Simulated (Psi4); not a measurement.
**SiHSBr (SMILES S[Si]Br): wB97X-V/def2-SVPD**

Aim: the vertical ionisation energy of SiHSBr at wB97X-V/def2-SVPD, from 2 runs. 

Program for the calculation: Psi4 1.11.

1 further run of the same task is left out (set aside as unsound or not needed).

## Step 1: Starting point

The species is SiHSBr (4 atoms), meant as a singlet with charge 0. As SMILES, `S[Si]Br`. The shape is that of a PBE0-D4/def2-TZVP optimisation.

Bond lengths: S1–Si2 2.132 Å, Si2–Br3 2.258 Å, S1–H4 1.347 Å. Angles: S1–Si2–Br3 97.0°, Si2–S1–H4 93.1°.

## Step 2: A single-point energy at wB97X-V/def2-SVPD

Input file calc.dat:

```
memory 1600 mb

molecule {
  0 1
  S     -0.100100     0.958900    -0.584700
  Si    -0.298800    -0.908900     0.423800
  Br     1.856500    -1.105400     1.067300
  H     -1.402100     0.995100    -0.926700
  symmetry c1
  no_reorient
  no_com
}

set {
  puream true
  e_convergence 1e-09
  d_convergence 1e-08
  scf_type pk
  dft_radial_points 99
  dft_spherical_points 590
}

energy_value, wavefunction = energy("wb97x-v/def2-SVPD", return_wfn=True)
```

Launch:

```bash
$ psi4 calc.dat calc.out -n 1
```

calc.out:

```text
[...]
  Running in c1 symmetry.
[...]
  Nuclear repulsion =  273.940462620798257
[...]
  Multiplicity = 1
[...]
  Nalpha       = 33
  Nbeta        = 33
[...]
    Number of basis functions: 100
[...]
   @RKS iter   1: -3261.32319075161240   -1.51976e+00   1.31538e-02 DIIS/ADIIS
[...]
   @RKS iter  12: -3261.62199220124785   -2.72848e-12   3.36844e-09 DIIS
[...]
    Orbital Energies [Eh]
    ---------------------
    Doubly Occupied:
       1A   -482.592382     2A    -88.875037     3A    -66.202222
       4A    -62.500086     5A    -56.321370     6A    -56.319846
       7A    -56.319232     8A     -8.796579     9A     -8.072056
      10A     -6.626589    11A     -6.620526    12A     -6.618444
      13A     -6.032765    14A     -6.028714    15A     -6.026375
      16A     -5.456727    17A     -3.812299    18A     -3.809484
      19A     -3.805711    20A     -2.749149    21A     -2.747754
      22A     -2.746175    23A     -2.741418    24A     -2.741311
      25A     -0.918867    26A     -0.880088    27A     -0.613277
      28A     -0.525667    29A     -0.466034    30A     -0.433296
      31A     -0.413782    32A     -0.389147    33A     -0.347698
[...]
  @RKS Final Energy: -3261.62199220124785
   => Energetics <=
    Nuclear Repulsion Energy =            273.9404626207982574
    One-Electron Energy =               -5079.3817143931519240
    Two-Electron Energy =                1650.2646249574993362
    DFT Exchange-Correlation Energy =    -106.7190066832414601
    Empirical Dispersion Energy =           0.0000000000000000
    VV10 Nonlocal Energy =                  0.2736412968485104
    Total Energy =                      -3261.6219922012478492
[...]
 Multipole Moments:
 ------------------------------------------------------------------------------------
     Multipole            Electronic (a.u.)      Nuclear  (a.u.)        Total (a.u.)
 ------------------------------------------------------------------------------------
 L = 1.  Multiply by 2.5417464519 to convert [e a0] to [Debye]
 Dipole X            :       -109.8972588          109.2084066           -0.6888522
 Dipole Y            :         66.3735456          -66.2842225            0.0893231
 Dipole Z            :        -62.5944924           62.3738123           -0.2206801
 Magnitude           :                                                    0.7288317
[...]
```

Run time: 34 s. Hardware: 1 thread of AMD EPYC 9R45 (Zen 5), shared host; peak memory 0.77 GiB.

## Step 3: The doublet cation, same level

Input file brhssi.xyz:

```xyz
4
BrHSSi
S     -0.100100     0.958900    -0.584700
Si    -0.298800    -0.908900     0.423800
Br     1.856500    -1.105400     1.067300
H     -1.402100     0.995100    -0.926700
```

Input file run.py:

```python
import psi4

psi4.set_memory('1600 MB')
psi4.set_num_threads(1)
psi4.set_output_file('brhssi.out', False)

with open('brhssi.xyz') as f:
    atoms = ''.join(f.readlines()[2:])
mol = psi4.geometry('1 2\n' + atoms + 'symmetry c1\nno_reorient\nno_com')

options = {'reference': 'uks', 'puream': True, 'e_convergence': 1e-09, 'd_convergence': 1e-08, 'scf_type': 'pk', 'dft_radial_points': 99, 'dft_spherical_points': 590, 'maxiter': 200}
psi4.set_options(options)

e_tot = psi4.energy("wb97x-v/def2-SVPD")
print('E =', round(e_tot, 9))
```

Launch:

```bash
$ python run.py
```

brhssi.out:

```text
[...]
  Running in c1 symmetry.
[...]
  Nuclear repulsion =  273.940462620798257
[...]
  Multiplicity = 2
[...]
  Nalpha       = 33
  Nbeta        = 32
[...]
    Number of basis functions: 100
[...]
   @UKS iter   1: -3260.92798382220280   -1.12455e+00   1.32035e-02 ADIIS/DIIS
[...]
   @UKS iter  17: -3261.27446673575014   -9.09495e-12   6.15294e-09 DIIS
[...]
   @S^2 Observed:                7.609525963E-01
[...]
    Orbital Energies [Eh]
    ---------------------
    Alpha Occupied:
       1A   -482.823093     2A    -89.109878     3A    -66.482022
       4A    -62.729580     5A    -56.552180     6A    -56.548838
       7A    -56.548744     8A     -9.025835     9A     -8.304283
      10A     -6.858677    11A     -6.847455    12A     -6.847199
      13A     -6.266184    14A     -6.262669    15A     -6.257157
      16A     -5.732086    17A     -4.087703    18A     -4.085923
      19A     -4.082661    20A     -2.980167    21A     -2.977288
      22A     -2.977060    23A     -2.968493    24A     -2.968480
      25A     -1.143462    26A     -1.103124    27A     -0.846817
      28A     -0.746245    29A     -0.693431    30A     -0.645421
      31A     -0.635579    32A     -0.600481    33A     -0.598898
[...]
  @UKS Final Energy: -3261.27446673575014
   => Energetics <=
    Nuclear Repulsion Energy =            273.9404626207982574
    One-Electron Energy =               -5063.9448335391780347
    Two-Electron Energy =                1635.0283777285840188
    DFT Exchange-Correlation Energy =    -106.5696516409687575
    Empirical Dispersion Energy =           0.0000000000000000
    VV10 Nonlocal Energy =                  0.2711780950148873
    Total Energy =                      -3261.2744667357501385
[...]
 Multipole Moments:
 ------------------------------------------------------------------------------------
     Multipole            Electronic (a.u.)      Nuclear  (a.u.)        Total (a.u.)
 ------------------------------------------------------------------------------------
 L = 1.  Multiply by 2.5417464519 to convert [e a0] to [Debye]
 Dipole X            :       -109.5361046          109.2084066           -0.3276980
 Dipole Y            :         65.3555495          -66.2842225           -0.9286730
 Dipole Z            :        -61.9611089           62.3738123            0.4127033
 Magnitude           :                                                    1.0677751
[...]
```

The script printed:

```text
E = -3261.274466736
```

Wall time 49 s (1 thread of AMD EPYC 9R45 (Zen 5), shared host); peak memory 0.76 GiB.

## Step 4: Outcome

Level: wB97X-V/def2-SVPD.

| quantity | value |
| --- | --- |
| singlet SiHSBr: total energy | -3261.62199 Eh |
| singlet SiHSBr: dipole moment | 1.85 D |
| singlet SiHSBr: HOMO energy | -9.46 eV |
| singlet SiHSBr: LUMO energy | -0.65 eV |
| singlet SiHSBr: HOMO–LUMO gap | 8.81 eV |
| doublet cation: total energy | -3261.27447 Eh |
| doublet cation: HOMO energy (highest over α and β) | -16.22 eV |
| doublet cation: LUMO energy (lowest over α and β) | -9.49 eV |
| doublet cation: ⟨S²⟩ | 0.761 |
| vertical ionisation energy (to the doublet cation) | 9.457 eV |

The vertical ionisation energy comes to 9.46 eV (912 kJ/mol). The negative HOMO energy of the first species, 9.46 eV, lies 0.00 eV above that difference.
